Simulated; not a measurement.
# Al2HCl: the cost of one run

Method: DFT PBE, scalar-relativistic, plane waves, PAW.

1 further run of the same task is left out (it didn't finish).

### 1 The starting structure

Symmetry: P-4m2, No. 115, tetragonal system. The conventional cell has a = 3.780 Å, b = 3.780 Å, c = 5.586 Å, α = 90.00°, β = 90.00°, γ = 90.00°. Al (site symmetry 2mm) has 2 H at 2.32 Å and 2 Cl at 2.38 Å in its first shell of neighbours. Around H (site symmetry -4m2) lie 4 Al at 2.32 Å. Around Cl (site symmetry -4m2) lie 4 Al at 2.38 Å.

As a file:

```cif
data_structure
_symmetry_space_group_name_H-M 'P-4m2'
_symmetry_Int_Tables_number 115
_cell_length_a 3.7802
_cell_length_b 3.7802
_cell_length_c 5.5858
_cell_angle_alpha 90.000
_cell_angle_beta 90.000
_cell_angle_gamma 90.000
_cell_volume 79.82
loop_
_atom_site_label
_atom_site_type_symbol
_atom_site_symmetry_multiplicity
_atom_site_Wyckoff_symbol
_atom_site_fract_x
_atom_site_fract_y
_atom_site_fract_z
_atom_site_occupancy
Al1 Al 2 g 0.00000 0.50000 0.25955 1
H1 H 1 c 0.50000 0.50000 0.50000 1
Cl1 Cl 1 a 0.00000 0.00000 0.00000 1
```

The cell is invented: species swapped into a database cell of GaAgTe2 (P-4m2, No. 115), with H on the Ga sites, Cl on the Ag sites and Al on the Te sites. Lengths come from tabulated atomic sizes and are only a guess.

### 2 The guess as it stands, on a coarse mesh

input.yaml

```yaml
crystal:
  lattice:
    - [3.78024351, 0.0, 0.0]
    - [0.0, 3.78024351, 0.0]
    - [0.0, 0.0, 5.58576842]
  atoms:
    - { symbol: Al, position: [0.0, 0.5, 0.259554] }
    - { symbol: Al, position: [0.5, 0.0, 0.740446] }
    - { symbol: H, position: [0.5, 0.5, 0.5] }
    - { symbol: Cl, position: [0.0, 0.0, 0.0] }
basis:
  ecutwfc: 420
kpoints:
  mp_grid: { grid: [4, 4, 4] }
hamiltonian:
  xc: pbe
scf:
  occupations: { method: gaussian, width: 0.1 }
  lower_state_search: "off"
output:
  forces: true
  stress: true
  eigenvalues: true
```

Run with:

```console
dft run input.yaml --threads 1 --pin off --max-ram 2560MiB --backend cpu --events-out ev --progress --plain --runs-dir out
```

**Question.** How long does this run take on 1 thread of Intel Xeon Platinum 8375C at 2.90GHz (Ice Lake), shared host, and how much memory does it need?

About 1.3 s, with a peak of 0.33 GiB.
